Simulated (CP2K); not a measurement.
# C3H9SSi (SMILES C[C](C)S[SiH3]): a chain of runs, part 2 of 2

CP2K 2026.2.

## (3) The singlet cation: energy and gradient at PM3 (run 2)

molecule.inp

```
&GLOBAL
    PROJECT_NAME molecule
    RUN_TYPE ENERGY_FORCE
    PRINT_LEVEL MEDIUM
&END GLOBAL
&FORCE_EVAL
    METHOD QS
    &DFT
        CHARGE 1
        MULTIPLICITY 1
        &QS
            METHOD PM3
            EPS_DEFAULT 1.0E-10
            &SE
                &COULOMB
                    CUTOFF [angstrom] 50
                    RC_RANGE [angstrom] 0
                &END COULOMB
                &EXCHANGE
                    CUTOFF [angstrom] 50
                    RC_RANGE [angstrom] 0
                &END EXCHANGE
            &END SE
        &END QS
        &POISSON
            PERIODIC NONE
            POISSON_SOLVER ANALYTIC
        &END POISSON
        &SCF
            SCF_GUESS ATOMIC
            EPS_SCF 1.0E-06
            MAX_SCF 50
            &OT ON
                MINIMIZER DIIS
                PRECONDITIONER FULL_ALL
            &END OT
            &OUTER_SCF
                EPS_SCF 1.0E-06
                MAX_SCF 10
            &END OUTER_SCF
        &END SCF
        &PRINT
            &MOMENTS
                PERIODIC F
                REFERENCE COM
                MAX_MOMENT 1
            &END MOMENTS
            &MO_CUBES
                NLUMO 3
                NHOMO -1
                WRITE_CUBE F
            &END MO_CUBES
            &HIRSHFELD OFF
            &END HIRSHFELD
        &END PRINT
    &END DFT
    &SUBSYS
        &CELL
            ABC [angstrom] 16.2 16.8 17.5
            PERIODIC NONE
        &END CELL
        &COORD
            UNIT bohr
            C     12.4069893    18.5981648    19.7496354
            C     14.0576953    16.8406156    18.3484375
            C     16.1862904    15.6995083    19.7250973
            S     13.2920407    16.3313023    15.2476615
            Si    16.1532731    13.5700874    13.7399870
            H     13.5058216    20.2034815    20.4787976
            H     10.8751622    19.3603538    18.5725572
            H     11.5404951    17.6408542    21.3772244
            H     15.5034662    14.6337575    21.3731634
            H     17.4717161    17.1722248    20.4302430
            H     17.3061723    14.3951191    18.5514130
            H     16.0821155    11.0973033    15.0891532
            H     18.7829782    14.5768768    13.8425519
            H     15.3960088    13.1959292    11.0530497
        &END COORD
        &TOPOLOGY
            &CENTER_COORDINATES
            &END CENTER_COORDINATES
        &END TOPOLOGY
    &END SUBSYS
    &PRINT
        &FORCES ON
        &END FORCES
    &END PRINT
&END FORCE_EVAL
```

Launch:

```bash
$ OMP_NUM_THREADS=1 cp2k.psmp -i molecule.inp > molecule.out 2>&1
```

Log, cut to the lines that bear on the results:

```text
CP2K| version string:                                       CP2K version 2026.2
[...]
 GLOBAL| Method name                                                        CP2K
[...]
 GLOBAL| Run type                                                   ENERGY_FORCE
[...]
                             - Atoms:                                         14
[...]
                             - Spherical basis functions:                     29
[...]
 Number of electrons:                                                         30
[...]
     1 OT DIIS     0.15E+00    0.0     0.31840591       -21.3671662474 -2.14E+01
[...]
     7 OT DIIS     0.15E+00    0.0     0.00000053       -27.3718234956 -3.09E-10
  *** SCF run converged in     7 steps ***
  Core-core repulsion energy [eV]:                           2122.73907935658417
  Core Hamiltonian energy [eV]:                             -1073.22297844578293
  Two-electron integral energy [eV]:                        -3588.68259380735481
  Electronic energy [eV]:                                   -2867.56427534946079
  Total energy [eV]:                                         -744.82519599287627
  Atomic reference energy [eV]:                               752.73688565913949
  Heat of formation [kcal/mol]:                               182.44791243531742
[...]
 SE_DIPOLE| Moment [Debye]         -0.82477847      -0.09686440      -2.05272190
 SE_DIPOLE| Derivative [a.u.]       0.00000000       0.00000000       0.00000000
 *** WARNING in qs_scf_post_se.F:140 :: Printing of MO cube files not ***
 *** implemented for Semi-Empirical method.                           ***
 ENERGY| Total FORCE_EVAL ( QS ) energy [hartree]            -27.371823495633329
[...]
```

It took 1.4 s on 1 thread of Intel Xeon 6975P-C (Granite Rapids), shared host; peak memory 0.19 GiB.

## (4) The singlet cation: a geometry optimisation at PM3 (run 3)

gas.inp

```
&GLOBAL
   PROJECT_NAME gas
   RUN_TYPE GEO_OPT
   PRINT_LEVEL LOW
&END GLOBAL

&FORCE_EVAL
   METHOD QS
   &DFT
      CHARGE 1
      &QS
         METHOD PM3
         EPS_DEFAULT 1.0E-10
         &SE
            &COULOMB
               CUTOFF [angstrom] 50
               RC_RANGE [angstrom] 0
            &END COULOMB
            &EXCHANGE
               CUTOFF [angstrom] 50
               RC_RANGE [angstrom] 0
            &END EXCHANGE
         &END SE
      &END QS
      &POISSON
         PERIODIC NONE
         POISSON_SOLVER ANALYTIC
      &END POISSON
      &SCF
         SCF_GUESS ATOMIC
         EPS_SCF 1.0E-06
         MAX_SCF 50
         &OT
            MINIMIZER DIIS
            PRECONDITIONER FULL_ALL
         &END OT
         &OUTER_SCF
            EPS_SCF 1.0E-06
            MAX_SCF 10
         &END OUTER_SCF
      &END SCF
      &PRINT
         &MOMENTS
            PERIODIC F
            REFERENCE COM
            MAX_MOMENT 1
         &END MOMENTS
         &MULLIKEN OFF
         &END MULLIKEN
         &HIRSHFELD OFF
         &END HIRSHFELD
      &END PRINT
   &END DFT
   &SUBSYS
      &CELL
         ABC 16.2 16.8 17.5
         PERIODIC NONE
      &END CELL
      &COORD
         UNIT bohr
         C     12.4069893    18.5981648    19.7496354
         C     14.0576953    16.8406156    18.3484375
         C     16.1862904    15.6995083    19.7250973
         S     13.2920407    16.3313023    15.2476615
         Si    16.1532731    13.5700874    13.7399870
         H     13.5058216    20.2034815    20.4787976
         H     10.8751622    19.3603538    18.5725572
         H     11.5404951    17.6408542    21.3772244
         H     15.5034662    14.6337575    21.3731634
         H     17.4717161    17.1722248    20.4302430
         H     17.3061723    14.3951191    18.5514130
         H     16.0821155    11.0973033    15.0891532
         H     18.7829782    14.5768768    13.8425519
         H     15.3960088    13.1959292    11.0530497
      &END COORD
      &TOPOLOGY
         &CENTER_COORDINATES
         &END CENTER_COORDINATES
      &END TOPOLOGY
   &END SUBSYS
&END FORCE_EVAL

&MOTION
   &GEO_OPT
      OPTIMIZER BFGS
      MAX_ITER 100
      MAX_FORCE 4.5E-04
      RMS_FORCE 3.0E-04
   &END GEO_OPT
   &PRINT
      &TRAJECTORY
         &EACH
            GEO_OPT 1
         &END EACH
      &END TRAJECTORY
      &FORCES ON
         &EACH
            GEO_OPT 1
         &END EACH
      &END FORCES
      &RESTART OFF
      &END RESTART
      &RESTART_HISTORY OFF
      &END RESTART_HISTORY
   &END PRINT
&END MOTION
```

Launch:

```bash
$ OMP_NUM_THREADS=1 cp2k.psmp -i gas.inp > gas.out 2>&1
```

Log, cut to the lines that bear on the results:

```text
CP2K| version string:                                       CP2K version 2026.2
[...]
 GLOBAL| Method name                                                        CP2K
[...]
 GLOBAL| Run type                                                        GEO_OPT
[...]
                             - Atoms:                                         14
[...]
                             - Spherical basis functions:                     29
[...]
 Number of electrons:                                                         30
[...]
     1 OT DIIS     0.15E+00    0.0     0.31840591       -21.3671662474 -2.14E+01
[...]
  *** SCF run converged in     7 steps ***
[...]
 ENERGY| Total FORCE_EVAL ( QS ) energy [hartree]            -27.371823495633329
[...]
 OPT| Step number                                                              0
[...]
 OPT| Total energy [hartree]                                      -27.3718234956
[...]
 OPT| Step number                                                              8
[...]
 OPT| Total energy [hartree]                                      -27.3778505368
[...]
 OPT| Step number                                                              9
[...]
 OPT| Total energy [hartree]                                      -27.3778520698
[...]
 ***                    GEOMETRY OPTIMIZATION COMPLETED                      ***
[...]
     6 OT DIIS     0.15E+00    0.0     0.00000043       -27.3778520698 -1.93E-10
  *** SCF run converged in     6 steps ***
  Core-core repulsion energy [eV]:                           2127.82877970513073
  Core Hamiltonian energy [eV]:                             -1073.09210300544601
  Two-electron integral energy [eV]:                        -3599.45183707723709
  Electronic energy [eV]:                                   -2872.81802154406432
  Total energy [eV]:                                         -744.98924183893371
  Atomic reference energy [eV]:                               752.73688565913949
  Heat of formation [kcal/mol]:                               178.66492505595988
[...]
 SE_DIPOLE| Moment [Debye]         -1.16138410       0.48510048      -1.13130232
 SE_DIPOLE| Derivative [a.u.]       0.00000000       0.00000000       0.00000000
 ENERGY| Total FORCE_EVAL ( QS ) energy [hartree]            -27.377852069784993
[...]
```

Run time: 2 s. Hardware: 1 thread of Intel Xeon 6975P-C (Granite Rapids), shared host; peak memory 0.19 GiB.

The path in brief:

| step | energy from the first frame kept (eV) | largest force (eV/Å) |
| --- | --- | --- |
| 1 | 0.0000 | 1.3905 |
| 2 | -0.0498 | 0.4501 |
| 3 | -0.0564 | 0.2342 |
| 4 | -0.0584 | 0.0767 |
| 5 | -0.0593 | 0.0661 |
| 6 | -0.0596 | 0.0964 |
| 7 | -0.0600 | 0.0604 |
| 8 | -0.0602 | 0.0140 |
| 9 | -0.0602 | 0.0111 |
| 10 | -0.0602 | 0.0111 |

After the run. Bond lengths: C1–C2 1.479 Å, C2–C3 1.476 Å, C2–S4 1.620 Å, S4–Si5 2.347 Å, C1–H6 1.103 Å, C1–H7 1.101 Å, C1–H8 1.103 Å, C3–H9 1.104 Å, C3–H10 1.104 Å, C3–H11 1.104 Å, Si5–H12 1.481 Å, Si5–H13 1.481 Å, Si5–H14 1.480 Å. Some angles: C1–C2–C3 115.1°, C1–C2–S4 119.1°, C3–C2–S4 125.8°, C2–S4–Si5 109.8°, C2–C1–H6 110.7°, C2–C1–H7 113.5°, C2–C1–H8 110.7°, C2–C3–H9 111.0°, C2–C3–H10 110.9°, C2–C3–H11 113.5°.

## (5) Energy and forces at PM3 (run 4)

job.inp

```
&FORCE_EVAL
    METHOD QUICKSTEP
    &DFT
        CHARGE 0
        MULTIPLICITY 2
        LSD T
        &QS
            METHOD PM3
            EPS_DEFAULT 1.0E-10
            &SE
                &COULOMB
                    CUTOFF [angstrom] 50
                    RC_RANGE [angstrom] 0
                &END COULOMB
                &EXCHANGE
                    CUTOFF [angstrom] 50
                    RC_RANGE [angstrom] 0
                &END EXCHANGE
            &END SE
        &END QS
        &POISSON
            PERIODIC NONE
            POISSON_SOLVER ANALYTIC
        &END POISSON
        &SCF
            SCF_GUESS ATOMIC
            EPS_SCF 1.0E-06
            MAX_SCF 100
            ADDED_MOS 2
            &DIAGONALIZATION
                ALGORITHM STANDARD
            &END DIAGONALIZATION
            &MIXING
                METHOD DIRECT_P_MIXING
                ALPHA 0.4
            &END MIXING
        &END SCF
        &PRINT
            &MOMENTS
                PERIODIC F
                REFERENCE COM
                MAX_MOMENT 1
            &END MOMENTS
            &MO ON
                ENERGIES T
                OCCUPATION_NUMBERS T
                NDIGITS 6
                &EACH
                    QS_SCF 0
                &END EACH
                ADD_LAST NUMERIC
            &END MO
            &HIRSHFELD OFF
            &END HIRSHFELD
        &END PRINT
    &END DFT
    &SUBSYS
        &CELL
            ABC [angstrom] 16.2 16.8 17.5
            PERIODIC NONE
        &END CELL
        &COORD
            UNIT bohr
            C     12.8891662    18.8156761    20.0567462
            C     14.5038804    17.0606893    18.5989774
            C     16.6248524    15.9432130    20.0238593
            S     13.8404335    16.5214824    15.6585976
            Si    16.7653176    13.6540404    13.9562775
            H     14.0161743    20.3987488    20.8125289
            H     11.3276382    19.6252291    18.9450127
            H     12.0572294    17.8510087    21.7076090
            H     15.9373227    14.9018454    21.6952030
            H     17.8935105    17.4274001    20.7581199
            H     17.7845773    14.6265671    18.8943246
            H     16.5377681    11.2925233    15.4392042
            H     19.2898859    14.8410340    14.1686563
            H     15.7802525    13.4825553    11.3433910
        &END COORD
        &TOPOLOGY
            &CENTER_COORDINATES
            &END CENTER_COORDINATES
        &END TOPOLOGY
    &END SUBSYS
    &PRINT
        &FORCES ON
        &END FORCES
    &END PRINT
&END FORCE_EVAL
&GLOBAL
    PROJECT_NAME job
    RUN_TYPE ENERGY_FORCE
    PRINT_LEVEL MEDIUM
&END GLOBAL
```

Launch:

```bash
$ OMP_NUM_THREADS=1 cp2k.psmp job.inp > job.out
```

Log, cut to the lines that bear on the results:

```text
CP2K| version string:                                       CP2K version 2026.2
[...]
 GLOBAL| Method name                                                        CP2K
[...]
 GLOBAL| Run type                                                   ENERGY_FORCE
[...]
                             - Atoms:                                         14
[...]
                             - Spherical basis functions:                     29
[...]
 Number of electrons:                                                         16
[...]
     1 P_Mix/Diag. 0.40E+00    0.0     0.42904515       -20.0789145037 -2.01E+01
[...]
    37 DIIS/Diag.  0.34E-06    0.0     0.00000066       -27.6266970188 -5.53E-12
  *** SCF run converged in    37 steps ***
  Core-core repulsion energy [eV]:                           2127.82874838341513
  Core Hamiltonian energy [eV]:                             -1092.96201654074025
  Two-electron integral energy [eV]:                        -3573.25477822017410
  Electronic energy [eV]:                                   -2879.58940565082730
  Total energy [eV]:                                         -751.76065726741206
  Atomic reference energy [eV]:                               752.73688565913949
  Heat of formation [kcal/mol]:                                22.51236330593823
[...]
 SE_DIPOLE| Moment [Debye]          0.29393744      -1.44796455      -3.41460359
 SE_DIPOLE| Derivative [a.u.]       0.00000000       0.00000000       0.00000000
 ENERGY| Total FORCE_EVAL ( QS ) energy [hartree]            -27.626697018806055
[...]
```

It took 1 s on 1 thread of Intel Xeon 6975P-C (Granite Rapids), shared host; peak memory 0.18 GiB.

## (6) Results

What follows sums up all 2 parts.

| quantity | value |
| --- | --- |
| run 1, PM3: total energy at the end | -27.65449 Eh |
| run 1, PM3: dipole moment | 1.75 D |
| run 1, PM3: heat of formation | 5.1 kcal/mol |
| singlet cation, run 2: total energy | -27.37182 Eh |
| singlet cation, run 2: heat of formation at this unrelaxed shape | 182.4 kcal/mol |
| singlet cation, run 2: largest force on an atom | 2.026 eV/Å |
| singlet cation, run 3: total energy at the end | -27.37785 Eh |
| singlet cation, run 3: heat of formation | 178.7 kcal/mol |
| run 4, PM3: total energy | -27.62670 Eh |
| run 4, PM3: dipole moment | 3.72 D |
| run 4, PM3: HOMO energy (highest over α and β) | -7.05 eV |
| run 4, PM3: LUMO energy (lowest over α and β) | -1.64 eV |
| run 4, PM3: heat of formation at this unrelaxed shape | 22.5 kcal/mol |
| run 4, PM3: largest force on an atom | 2.101 eV/Å |
| adiabatic ionisation energy (to the singlet cation, no zero-point term) | 7.528 eV |

What this shows: The adiabatic ionisation energy (to the singlet cation, no zero-point term) is 7.53 eV (174 kcal/mol). The largest force (run 4, PM3) is 2.10 eV/Å: the shape isn't a stationary point for this species at this level. The optimisation (run 1, PM3) took 62 steps. The optimisation (singlet cation, run 3) took 9 steps.
